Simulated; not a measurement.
# TePbSe4: a trial structure relaxed, part 3 of 3

Aim: relax TePbSe4 from this start, MgInCu4 type (F-43m, No. 216), and see where it ends.

DFT PBE, scalar-relativistic, plane waves, PAW.

## Step 4: Changed: mp_grid.grid [5, 5, 5]


input.yaml

```yaml
crystal:
  lattice:
    - [0.0, 4.1849590976, 4.1849590976]
    - [4.1849590976, 0.0, 4.1849590976]
    - [4.1849590976, 4.1849590976, 0.0]
  atoms:
    - { symbol: Te, position: [0.0, 0.0, 0.0] }
    - { symbol: Pb, position: [0.75, 0.75, 0.75] }
    - { symbol: Se, position: [0.3731641768, 0.8805074696, 0.3731641768] }
    - { symbol: Se, position: [0.3731641768, 0.3731641768, 0.8805074696] }
    - { symbol: Se, position: [0.3731641768, 0.3731641768, 0.3731641768] }
    - { symbol: Se, position: [0.8805074696, 0.3731641768, 0.3731641768] }
basis:
  ecutwfc: 420
kpoints:
  mp_grid: { grid: [5, 5, 5] }
hamiltonian:
  xc: pbe
scf:
  occupations: { method: gaussian, width: 0.1 }
output:
  forces: true
  eigenvalues: true
  stress: true
```

Started as:

```console
> dft run input.yaml --threads 1 --pin off --max-ram 2560MiB --backend cpu --events-out ev --progress --plain --runs-dir out
```

What it wrote (excerpt; [...] marks lines left out):

```text
Warning: RAYON_NUM_THREADS=1 ignored (pool sized by the plan → 1); use --threads N
[...]
Pseudopotentials: kind: paw
Pseudopotential: Te, paw, valence charge 16, recommended cutoff 420 eV (normal), Te.paw
Pseudopotential: Pb, paw, valence charge 14, recommended cutoff 420 eV (normal), Pb.paw
Pseudopotential: Se, paw, valence charge 16, recommended cutoff 420 eV (normal), Se.paw
Functional definition: PBE
[...]
Crystal: 6 atoms, lattice volume = 146.590 Å³
[...]
  atom   3  Se    -0.03828186     0.03828186    -0.03828186
  atom   4  Se    -0.03828186    -0.03828186     0.03828186
  atom   5  Se     0.03828186     0.03828186     0.03828186
  atom   6  Se     0.03828186    -0.03828186    -0.03828186
[...]
--- Stress (GPa, compression-positive) ---
        0.343378       0.000000       0.000000
        0.000000       0.343378      -0.000000
        0.000000      -0.000000       0.343378
  P = ⅓ Tr σ = 0.3434 GPa (3.434 kbar)
--- Band table (eV; the first three rows and the last of 10) ---
[...]
```

Wall time 9.6 s (1 thread of Oxide Virtual Turin-like (Zen 5), shared host); peak memory 0.45 GiB.

```csv
run,ending,energy change,pressure (GPa),gap (eV),force (eV/Å),cycles,time
step 3,converged,0,0.0,0.00,0.01,-,2.2 min
variant,converged,+20.1 meV/atom,0.3,0.00,0.07,8,9.6 s
```

Changing the k-point mesh moves the energy by +20.1 meV/atom, and the pressure goes from 0.0 to 0.3 GPa and the largest force goes from 0.01 to 0.07 eV/Å. The energy is not variational in the mesh, so the sign tells nothing. These settings are too coarse to quote as the system's properties.

## Step 5: Relaxation repeated from the new cell

input.yaml

```yaml
crystal:
  lattice:
    - [0.0, 4.1849590976, 4.1849590976]
    - [4.1849590976, 0.0, 4.1849590976]
    - [4.1849590976, 4.1849590976, 0.0]
  atoms:
    - { symbol: Te, position: [0.0, 0.0, 0.0] }
    - { symbol: Pb, position: [0.75, 0.75, 0.75] }
    - { symbol: Se, position: [0.3731641768, 0.8805074696, 0.3731641768] }
    - { symbol: Se, position: [0.3731641768, 0.3731641768, 0.8805074696] }
    - { symbol: Se, position: [0.3731641768, 0.3731641768, 0.3731641768] }
    - { symbol: Se, position: [0.8805074696, 0.3731641768, 0.3731641768] }
basis:
  ecutwfc: 420
kpoints:
  mp_grid: { grid: [8, 8, 8] }
hamiltonian:
  xc: pbe
scf:
  occupations: { method: gaussian, width: 0.1 }
output:
  forces: true
  stress: true
  eigenvalues: true
relax:
  adjacent_minimum: "off"
  f_tol: 0.01
  max_steps: 80
  cell: { stress_tol: 0.05 }
```

Started as:

```console
> dft run input.yaml --threads 1 --pin off --max-ram 2560MiB --backend cpu --events-out ev --progress --plain --runs-dir out
```

What it wrote (excerpt; [...] marks lines left out):

```text
Warning: RAYON_NUM_THREADS=1 ignored (pool sized by the plan → 1); use --threads N
[...]
[... 5 set-up lines as earlier in the session ...]
[...]
Crystal: 6 atoms, lattice volume = 146.590 Å³
[...]
  cell:  # Å, volume = 146.5898 Å³
    - [0.0, 4.1849590976, 4.1849590976]
    - [4.1849590976, 0.0, 4.1849590976]
    - [4.1849590976, 4.1849590976, 0.0]
  atoms:
    - { symbol: Te, position: [0.0, 0.0, 0.0] }
    - { symbol: Pb, position: [0.75, 0.75, 0.75] }
    - { symbol: Se, position: [0.3731641768, 0.8805074696000001, 0.3731641767999999] }
    - { symbol: Se, position: [0.3731641768, 0.3731641768, 0.8805074696000001] }
    - { symbol: Se, position: [0.3731641768, 0.3731641768, 0.3731641768] }
    - { symbol: Se, position: [0.8805074696000001, 0.3731641768, 0.3731641767999999] }
```

Wall time 60 s (1 thread of Oxide Virtual Turin-like (Zen 5), shared host); peak memory 0.56 GiB.

The steps of the relaxation:

| step | energy from step 1 (eV/cell) | largest force component (eV/Å) | pressure (GPa) | volume (Å³) |
| --- | --- | --- | --- | --- |
| 1 | 0.0000 | 0.0039 | -0.01 | 146.59 |
| 2 | 0.0000 | 0.0039 | -0.01 | 146.59 |

Step 1 is the start. Step 2 repeats the geometry before it on a plane-wave basis chosen anew for that cell, so its energy need not be comparable with the rows above.

Lengths and angles in the start's conventional setting:

|  | before | after | change |
| --- | --- | --- | --- |
| a (Å) | 8.370 | 8.370 | 0.0 % |
| b (Å) | 8.370 | 8.370 | 0.0 % |
| c (Å) | 8.370 | 8.370 | 0.0 % |
| volume (Å³/atom) | 24.43 | 24.43 | 0.0 % |
| shortest distance (Å) | 2.916 | 2.916 | 0.0 % |
| space group (0.01 Å) | F-43m | F-43m | same |

Forces and stress were held to the start's 24 operations: a distortion of lower symmetry was not tested.

## Step 6: Results

The summary covers parts 1 to 3. Changes of volume or cell count from the first structure of part 1.

Formation energies count from the elements, computed with the same settings in runs not shown here.

```
                          quantity                                                                      value
               cell (conventional)  a = 8.370 Å, b = 8.370 Å, c = 8.370 Å, α = 90.00°, β = 90.00°, γ = 90.00°
                       space group                                                            F-43m (No. 216)
                            volume                                                              24.43 Å³/atom
                   gap on the mesh                                                               none (metal)
formation energy from the elements                                                             +0.424 eV/atom
```

In words: The space group stayed F-43m, and from the first guess the volume went from 26.48 to 24.43 Å³/atom. The formation energy of +0.42 eV/atom is positive, so the elements lie lower than this structure; another structure of the compound can lie lower. The runs treat Pb, Te without spin-orbit coupling.
